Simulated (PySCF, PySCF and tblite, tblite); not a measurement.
**C2H7BClN: a path driven as rotation about a bond, and NMR exchange**

Aim: the barrier and rate of rotation about a bond in C2H7BClN (`CN(C)BCl`), and what it does to NMR lines.

Programs: PySCF 2.14.0 with density-fitted response routines of our own, and tblite 0.8.0. All values are computed, except where a source is named. Atoms count from 0 throughout.

## (1) The molecule as given

12 atoms, charge 0, multiplicity 1; geometry from: force field or distance geometry start.

Bonds of the start (Å): B3–Cl4 1.86, B3–H11 1.17, C0–H5 1.11, C0–H6 1.12, C0–H7 1.11, C0–N1 1.46, C2–H10 1.12, C2–H8 1.11, C2–H9 1.10, N1–B3 1.54, N1–C2 1.46.

## (2) GFN2-xTB relaxation, start minimum

The job: settings as JSON, then the geometry in Å.

```
{"job": {"xc": "GFN2-xTB", "basis": "xTB", "kind": "relax"}, "charge": 0, "multiplicity": 1}
C     -1.168000    -0.688000    -0.016200
N      0.069400    -0.094700     0.475800
C      0.117900     1.337900     0.202900
B      1.270700    -0.779900    -0.194100
Cl     2.508400    -1.683500     0.852100
H     -1.220700    -1.772500     0.217500
H     -2.045100    -0.209400     0.487500
H     -1.279100    -0.540300    -1.111100
H     -0.733000     1.846200     0.710900
H      1.040500     1.791100     0.602400
H      0.037800     1.544200    -0.895400
H      1.402500    -0.751500    -1.358300
```

The run is started by

```sh
$ OMP_NUM_THREADS=1 python ens_run.py task.json out
```

One launch serves the whole session.

The program printed:

```text
step      E/eV     max force
  0    -450.94049    2.306
  1    -451.11077    1.868
  2    -451.23596    0.733
  3    -451.26353    0.636
  4    -451.28681    0.379
  5    -451.29238    0.251
  6    -451.30104    0.218
  7    -451.30348    0.188
  8    -451.30743    0.198
  9    -451.31005    0.182
 10    -451.31330    0.156
 11    -451.31565    0.123
 12    -451.31750    0.139
 13    -451.31922    0.159
 14    -451.32136    0.152
 15    -451.32351    0.145
 16    -451.32537    0.117
 17    -451.32692    0.106
 18    -451.32820    0.104
 19    -451.32906    0.070
 20    -451.32949    0.052
 21    -451.32967    0.031
 22    -451.32979    0.029
 23    -451.32987    0.026
 24    -451.32994    0.026
 25    -451.33001    0.026
 26    -451.33010    0.032
 27    -451.33022    0.033
 28    -451.33039    0.039
 29    -451.33063    0.051
 30    -451.33110    0.081
 31    -451.33260    0.165
 32    -451.34321    0.583
 33    -451.29953    1.411
 34    -451.35976    0.602
 35    -451.37925    0.574
 36    -451.20720    1.394
 37    -451.34891    0.440
 38    -451.33693    0.352
 39    -451.33188    0.128
 40    -451.34693    0.583
 41    -451.33166    0.133
 42    -451.26606    1.031
 43    -451.33291    0.101
 44    -451.33397    0.161
 45    -451.33586    0.343
 46    -451.35062    0.826
 47    -451.33435    0.221
 48    -451.32693    0.205
 49    -451.33539    0.303
 50    -451.33621    0.410
 51    -451.31171    0.532
 52    -451.33600    0.415
 53    -451.33617    0.462
 54    -451.32360    0.311
 55    -451.33615    0.489
 56    -451.33612    0.515
 57    -451.33631    0.650
 58    -451.33615    0.528
 59    -451.33617    0.544
 60    -451.33603    0.479
 61    -451.33586    0.423
 62    -451.33489    0.234
 63    -451.33545    0.472
 64    -451.33475    0.456
 65    -451.33164    0.121
 66    -451.33345    0.331
 67    -451.33342    0.194
 68    -451.33333    0.264
 69    -451.33337    0.209
 70    -451.33334    0.223
 71    -451.33346    0.192
 72    -451.33360    0.177
 73    -451.33433    0.151
 74    -451.33710    0.240
 75    -451.33384    0.761
 76    -451.34516    0.438
 77    -451.35420    0.538
 78    -451.32582    0.296
 79    -451.31538    0.670
 80    -451.32641    0.312
 81    -451.34591    0.631
 82    -451.32576    0.322
 83    -451.31569    0.670
 84    -451.32524    0.337
 85    -451.34474    0.637
 86    -451.32422    0.350
 87    -451.31408    0.688
 88    -451.32396    0.354
 89    -451.34451    0.644
 90    -451.32348    0.362
 91    -451.31365    0.705
 92    -451.32268    0.350
 93    -451.34424    0.635
 94    -451.32351    0.391
 95    -451.30932    0.638
 96    -451.32624    0.378
 97    -451.30002    0.519
 98    -451.32244    0.491
 99    -451.32343    0.535
100    -451.30455    0.739
101    -451.32058    0.460
102    -451.30023    1.137
103    -451.31929    0.476
104    -451.31780    0.520
105    -451.32711    0.235
106    -451.33840    0.123
107    -451.32578    0.368
108    -451.32603    0.440
109    -451.32560    0.551
110    -451.32618    0.424
111    -451.32635    0.401
112    -451.32655    0.353
113    -451.32665    0.309
114    -451.32793    0.155
115    -451.32397    0.326
116    -451.32778    0.173
117    -451.32723    0.238
118    -451.32734    0.277
119    -451.32705    0.204
120    -451.32682    0.192
121    -451.32929    0.434
122    -451.32775    0.160
123    -451.32853    0.258
124    -451.32780    0.147
125    -451.32782    0.154
126    -451.32780    0.154
127    -451.32748    0.176
128    -451.31838    0.614
129    -451.32751    0.192
130    -451.32854    0.182
131    -451.32230    0.465
132    -451.32873    0.191
133    -451.33042    0.409
134    -451.33187    0.363
135    -451.33149    0.410
136    -451.33193    0.363
137    -451.33102    0.336
138    -451.33491    0.506
139    -451.33776    0.598
140    -451.34650    1.180
141    -451.36429    1.283
142    -451.39969    1.381
143    -451.47687    1.712
144    -451.57569    1.602
145    -451.65077    1.195
146    -451.79476    1.249
147    -451.96390    1.105
148    -451.97746    1.336
149    -452.11257    1.970
150    -452.26214    0.777
151    -452.34114    0.631
152    -452.39151    0.632
153    -452.37085    0.946
154    -452.42989    0.381
155    -452.44352    0.347
156    -452.46268    0.207
157    -452.46707    0.156
158    -452.46989    0.148
159    -452.47197    0.134
160    -452.47393    0.140
161    -452.47552    0.158
162    -452.47716    0.135
163    -452.47841    0.117
164    -452.47922    0.118
165    -452.48005    0.124
166    -452.48131    0.137
167    -452.48295    0.127
168    -452.48439    0.092
169    -452.48522    0.079
170    -452.48567    0.078
171    -452.48608    0.069
172    -452.48662    0.061
173    -452.48721    0.053
174    -452.48775    0.049
175    -452.48827    0.058
176    -452.48880    0.063
177    -452.48938    0.057
178    -452.49003    0.059
179    -452.49080    0.069
180    -452.49165    0.070
181    -452.49233    0.056
182    -452.49271    0.043
183    -452.49293    0.046
184    -452.49314    0.045
185    -452.49338    0.039
186    -452.49359    0.041
187    -452.49375    0.040
188    -452.49390    0.043
189    -452.49409    0.044
190    -452.49433    0.035
191    -452.49448    0.023
192    -452.49455    0.021
193    -452.49460    0.021
194    -452.49467    0.023
195    -452.49475    0.020
196    -452.49481    0.012
197    -452.49482    0.009
198    -452.49483    0.007
199    -452.49484    0.007
200    -452.49485    0.009
201    -452.49487    0.011
202    -452.49489    0.014
203    -452.49493    0.017
204    -452.49498    0.022
205    -452.49505    0.033
206    -452.49515    0.039
207    -452.49526    0.035
208    -452.49532    0.022
209    -452.49534    0.012
210    -452.49535    0.008
211    -452.49536    0.006
212    -452.49536    0.005
213    -452.49536    0.002
```

Gain 1.555 eV; displacement 0.78 Å root mean square.

## (3) Relaxed scan, rotation

The job: settings as JSON, then the geometry in Å.

```
{"job": {"xc": "GFN2-xTB", "basis": "xTB", "coordinate": [["t", [4, 3, 1, 0], 0.25], ["t", [4, 3, 1, 2], 0.25], ["t", [11, 3, 1, 0], 0.25], ["t", [11, 3, 1, 2], 0.25]], "kind": "drive"}, "charge": 0, "multiplicity": 1}
C     -1.189399    -0.546222    -0.450562
N      0.122906    -0.132268    -0.003479
C      0.152966     1.269611     0.357985
B      1.200545    -0.993856     0.060542
Cl     2.742468    -0.426934     0.606234
H     -1.178638    -1.600310    -0.712976
H     -1.927309    -0.384434     0.340340
H     -1.491835     0.034935    -1.326227
H     -0.557359     1.465949     1.165871
H      1.151375     1.543967     0.688044
H     -0.122009     1.886721    -0.501870
H      1.097486    -2.117844    -0.249929
```

The program printed:

```text
point  coordinate     E/eV
  0    -75.900     -452.44635
  1    -61.800     -452.30237
  2    -47.400     -452.07208
  3    -32.800     -451.77747
  4    -17.000     -451.48329
  5      0.100     -451.35812
  6     16.800     -451.47921
  7     32.700     -451.77699
  8     47.400     -452.07184
  9     61.700     -452.30175
 10     75.900     -452.44461
 11     90.000     -452.49228
```

The highest point is number 5, 25.1 kcal/mol above the first.

## (4) Nudged elastic band, leg 1

The job, as its differences from that of step 3:

```diff
@@ -1,2 +1,2 @@
-{"job": {"xc": "GFN2-xTB", "basis": "xTB", "coordinate": [["t", [4, 3, 1, 0], 0.25], ["t", [4, 3, 1, 2], 0.25], ["t", [11, 3, 1, 0], 0.25], ["t", [11, 3, 1, 2], 0.25]], "kind": "drive"}, "charge": 0, "multiplicity": 1}
+{"job": {"xc": "GFN2-xTB", "basis": "xTB", "kind": "neb"}, "charge": 0, "multiplicity": 1}
 C     -1.189399    -0.546222    -0.450562
```

The program printed:

```text
image   E - E0 / eV
  0       0.0000
  1       0.1430
  2       0.7102
  3       1.1371
  4       0.6918
  5       0.1432
  6       0.0000
```

The highest point is number 3, 26.2 kcal/mol above the first.

## (5) Saddle search, leg 1

The job: settings as JSON, then the geometry in Å.

```
{"job": {"xc": "GFN2-xTB", "basis": "xTB", "kind": "saddle"}, "charge": 0, "multiplicity": 1}
C     -1.194424    -0.568986    -0.283519
N      0.158741    -0.049902    -0.406540
C      0.245718     1.329650     0.046601
B      1.225537    -0.936072     0.033416
Cl     1.404631    -1.353064     1.681528
H     -1.229174    -1.577932    -0.690504
H     -1.546348    -0.596502     0.758327
H     -1.866650     0.066930    -0.862104
H     -0.036653     1.449070     1.102793
H      1.265644     1.686287    -0.084697
H     -0.421077     1.940685    -0.564692
H      1.994054    -1.390164    -0.730609
```

The program printed:

```text
step      E/eV     max force
  0    -451.35829   0.0073
  1    -451.35865   0.0216
  2    -451.35867   0.0017
lowest wavenumbers (cm-1): -269.0 136.7 181.4 204.8 219.5 364.9
```

Point group Cs; 1 imaginary mode, 269i cm⁻¹, carried by H11, B3, Cl4, C2. Steps downhill from it reached both ends.

## (6) Saddle search, other pyramid

The job: settings as JSON, then the geometry in Å.

```
{"job": {"xc": "GFN2-xTB", "basis": "xTB", "kind": "saddle"}, "charge": 0, "multiplicity": 1}
C      0.584540     1.244872    -0.920739
N      0.159519    -0.048953    -0.409199
C     -0.857272    -0.653798    -1.255734
B      1.223170    -0.935650     0.038393
Cl     1.388101    -1.352018     1.688090
H      1.296872     1.686607    -0.226148
H      1.054531     1.177732    -1.912888
H     -0.287893     1.896754    -0.990858
H     -0.496362    -0.861404    -2.273720
H     -1.187235    -1.588090    -0.805025
H     -1.708978     0.025587    -1.318804
H      1.997472    -1.389864    -0.719431
```

The program printed:

```text
step      E/eV     max force
  0    -451.31910   0.4203
  1    -451.33215   0.0258
  2    -451.33220   0.0082
  3    -451.33220   0.0032
lowest wavenumbers (cm-1): -299.4 149.4 162.8 195.3 222.8 306.4
```

Point group Cs; 1 imaginary mode, 299i cm⁻¹, carried by H11, B3, Cl4. Steps downhill from it reached both ends.

## (7) Shieldings, start: PBE0/pcSseg-1 in methanol

The job: settings as JSON, then the geometry in Å.

```
{"job": {"kind": "nmr", "xc": "PBE0", "basis": "pcSseg-1", "solvent": "methanol", "pop": false}, "charge": 0, "multiplicity": 1}
C     -1.189399    -0.546222    -0.450562
N      0.122906    -0.132268    -0.003479
C      0.152966     1.269611     0.357985
B      1.200545    -0.993856     0.060542
Cl     2.742468    -0.426934     0.606234
H     -1.178638    -1.600310    -0.712976
H     -1.927309    -0.384434     0.340340
H     -1.491835     0.034935    -1.326227
H     -0.557359     1.465949     1.165871
H      1.151375     1.543967     0.688044
H     -0.122009     1.886721    -0.501870
H      1.097486    -2.117844    -0.249929
```

The program printed:

```text
coarse grid: 10288 points
cycle   1  E = -619.8740021470  dE =  4.516e-01  |g| = 2.500e-01  |ddm| = 2.836e+00
cycle   2  E = -619.8804361956  dE = -6.434e-03  |g| = 2.141e-01  |ddm| = 4.491e-01
cycle   3  E = -619.8904369214  dE = -1.000e-02  |g| = 6.113e-02  |ddm| = 2.018e-01
cycle   4  E = -619.8911591800  dE = -7.223e-04  |g| = 2.349e-02  |ddm| = 5.254e-02
cycle   5  E = -619.8912648453  dE = -1.057e-04  |g| = 3.976e-03  |ddm| = 1.570e-02
cycle   6  E = -619.8912678974  dE = -3.052e-06  |g| = 1.294e-03  |ddm| = 3.457e-03
final grid: 93968 points
cycle   7  E = -619.9166485196  dE = -3.105e-05  |g| = 7.511e-03  |ddm| = 2.057e-02
cycle   8  E = -619.9166449235  dE =  3.596e-06  |g| = 8.326e-03  |ddm| = 1.169e-02
cycle   9  E = -619.9166618999  dE = -1.698e-05  |g| = 1.412e-03  |ddm| = 6.427e-03
cycle  10  E = -619.9166622974  dE = -3.976e-07  |g| = 2.882e-04  |ddm| = 9.837e-04
cycle  11  E = -619.9166623126  dE = -1.522e-08  |g| = 4.895e-05  |ddm| = 1.829e-04
cycle  12  E = -619.9166623132  dE = -5.381e-10  |g| = 1.294e-05  |ddm| = 5.697e-05
converged SCF energy = -619.9166623132

GIAO shielding tensors (ppm)
atom      isotropic    diamagn.    paramagn.     s11        s22        s33       span
  0 C      142.699     245.485    -102.786    120.022    122.216    185.859     65.837
  1 N      130.188     323.487    -193.299     -1.214    172.968    218.809    220.023
  2 C      147.939     246.775     -98.836    124.784    136.235    182.798     58.014
  3 B       70.191     195.714    -125.523     38.951     74.660     96.963     58.011
  4 Cl     859.754    1149.569    -289.815    663.136    910.487   1005.640    342.505
  5 H       28.189      29.530      -1.341     24.056     27.106     33.405      9.349
  6 H       28.685      29.162      -0.478     24.842     26.290     34.921     10.079
  7 H       28.686      29.160      -0.474     24.843     26.290     34.924     10.081
  8 H       29.062      29.458      -0.396     25.261     26.489     35.434     10.173
  9 H       27.581      30.244      -2.663     21.573     30.532     30.639      9.066
 10 H       29.061      29.453      -0.392     25.261     26.488     35.435     10.174
 11 H       26.851      30.562      -3.711     23.495     27.591     29.468      5.973
```

It took 8.2 s on 1 thread of AMD EPYC 7B13, shared host; peak memory 0.65 GiB.

Key values: HOMO -7.30 eV, LUMO 0.37 eV; dipole 3.76 D.

## (8) Shieldings, saddle of leg 1: PBE0/pcSseg-1 in methanol

The job: settings as JSON, then the geometry in Å.

```
{"job": {"kind": "nmr", "xc": "PBE0", "basis": "pcSseg-1", "solvent": "methanol", "pop": false}, "charge": 0, "multiplicity": 1}
C     -1.193712    -0.568990    -0.288256
N      0.159519    -0.048953    -0.409199
C      0.248119     1.329665     0.046748
B      1.223170    -0.935650     0.038393
Cl     1.388101    -1.352018     1.688090
H     -1.226165    -1.577496    -0.696749
H     -1.547830    -0.598445     0.752654
H     -1.865458     0.066409    -0.867937
H      0.000030     1.443219     1.112210
H      1.260291     1.695243    -0.116883
H     -0.443536     1.936879    -0.539639
H      1.997472    -1.389864    -0.719431
```

The program printed:

```text
coarse grid: 10288 points
cycle   1  E = -619.8197903566  dE =  4.279e-01  |g| = 3.088e-01  |ddm| = 2.901e+00
cycle   2  E = -619.8174486391  dE =  2.342e-03  |g| = 3.441e-01  |ddm| = 7.243e-01
cycle   3  E = -619.8437609945  dE = -2.631e-02  |g| = 5.079e-02  |ddm| = 4.021e-01
cycle   4  E = -619.8442042900  dE = -4.433e-04  |g| = 2.014e-02  |ddm| = 5.576e-02
cycle   5  E = -619.8442831888  dE = -7.890e-05  |g| = 4.104e-03  |ddm| = 1.943e-02
cycle   6  E = -619.8442869717  dE = -3.783e-06  |g| = 9.580e-04  |ddm| = 4.565e-03
final grid: 93968 points
cycle   7  E = -619.8692622537  dE = -2.997e-05  |g| = 7.673e-03  |ddm| = 2.016e-02
cycle   8  E = -619.8692579603  dE =  4.293e-06  |g| = 8.700e-03  |ddm| = 1.518e-02
cycle   9  E = -619.8692764196  dE = -1.846e-05  |g| = 9.287e-04  |ddm| = 8.488e-03
cycle  10  E = -619.8692765686  dE = -1.490e-07  |g| = 2.543e-04  |ddm| = 9.358e-04
cycle  11  E = -619.8692765813  dE = -1.270e-08  |g| = 3.962e-05  |ddm| = 2.136e-04
cycle  12  E = -619.8692765816  dE = -3.579e-10  |g| = 9.898e-06  |ddm| = 5.636e-05
converged SCF energy = -619.8692765816

GIAO shielding tensors (ppm)
atom      isotropic    diamagn.    paramagn.     s11        s22        s33       span
  0 C      148.938     246.451     -97.514    117.973    143.854    184.986     67.013
  1 N      228.466     324.087     -95.621    174.455    234.885    276.057    101.602
  2 C      148.946     246.454     -97.508    117.975    143.876    184.989     67.015
  3 B       39.969     194.945    -154.976      7.997     19.002     92.908     84.912
  4 Cl     666.528    1149.301    -482.774    245.398    724.483   1029.701    784.303
  5 H       29.075      29.466      -0.390     24.973     26.284     35.969     10.997
  6 H       29.361      29.994      -0.633     24.601     28.623     34.858     10.257
  7 H       29.169      29.633      -0.464     24.794     27.007     35.706     10.912
  8 H       29.363      29.995      -0.632     24.608     28.620     34.861     10.253
  9 H       29.077      29.468      -0.391     24.978     26.286     35.967     10.989
 10 H       29.170      29.633      -0.463     24.789     27.009     35.712     10.923
 11 H       25.496      29.377      -3.881     22.457     25.622     28.409      5.952
```

Wall time 7.7 s (1 thread of AMD EPYC 7B13, shared host); peak memory 0.62 GiB.

This run: HOMO -6.30 eV, LUMO -1.24 eV; dipole 1.41 D.

## (9) Single-point energy: PBE0/pcSseg-1 in methanol

The job: settings as JSON, then the geometry in Å.

```
{"job": {"kind": "sp", "xc": "PBE0", "basis": "pcSseg-1", "solvent": "methanol", "pop": false}, "charge": 0, "multiplicity": 1}
C      0.583478     1.244798    -0.914964
N      0.160424    -0.049664    -0.409468
C     -0.858237    -0.654252    -1.250265
B      1.235087    -0.941616     0.021450
Cl     1.354945    -1.322326     1.662153
H      1.295732     1.686906    -0.220859
H      1.053654     1.180254    -1.908053
H     -0.289218     1.896318    -0.984206
H     -0.498668    -0.864313    -2.269106
H     -1.189958    -1.587475    -0.799051
H     -1.709044     0.026115    -1.314297
H      2.028268    -1.412970    -0.719397
```

The program printed:

```text
coarse grid: 10288 points
cycle   1  E = -619.8185317136  dE =  4.432e-01  |g| = 3.086e-01  |ddm| = 2.885e+00
cycle   2  E = -619.8152064930  dE =  3.325e-03  |g| = 3.508e-01  |ddm| = 7.931e-01
cycle   3  E = -619.8426422903  dE = -2.744e-02  |g| = 4.949e-02  |ddm| = 4.412e-01
cycle   4  E = -619.8430597573  dE = -4.175e-04  |g| = 2.015e-02  |ddm| = 5.856e-02
cycle   5  E = -619.8431388455  dE = -7.909e-05  |g| = 3.922e-03  |ddm| = 1.819e-02
cycle   6  E = -619.8431422383  dE = -3.393e-06  |g| = 1.000e-03  |ddm| = 4.135e-03
final grid: 93968 points
cycle   7  E = -619.8680216974  dE = -2.750e-05  |g| = 7.274e-03  |ddm| = 1.850e-02
cycle   8  E = -619.8680181053  dE =  3.592e-06  |g| = 8.146e-03  |ddm| = 1.557e-02
cycle   9  E = -619.8680342906  dE = -1.619e-05  |g| = 8.884e-04  |ddm| = 8.616e-03
cycle  10  E = -619.8680344267  dE = -1.360e-07  |g| = 2.411e-04  |ddm| = 9.338e-04
cycle  11  E = -619.8680344380  dE = -1.129e-08  |g| = 3.964e-05  |ddm| = 1.954e-04
cycle  12  E = -619.8680344383  dE = -3.641e-10  |g| = 9.080e-06  |ddm| = 5.552e-05
converged SCF energy = -619.8680344383
```

Wall time 4 s (1 thread of AMD EPYC 7B13, shared host); peak memory 0.57 GiB.

This run: HOMO -6.22 eV, LUMO -1.18 eV; dipole 2.01 D.

(Continued in part 2 of 2.)
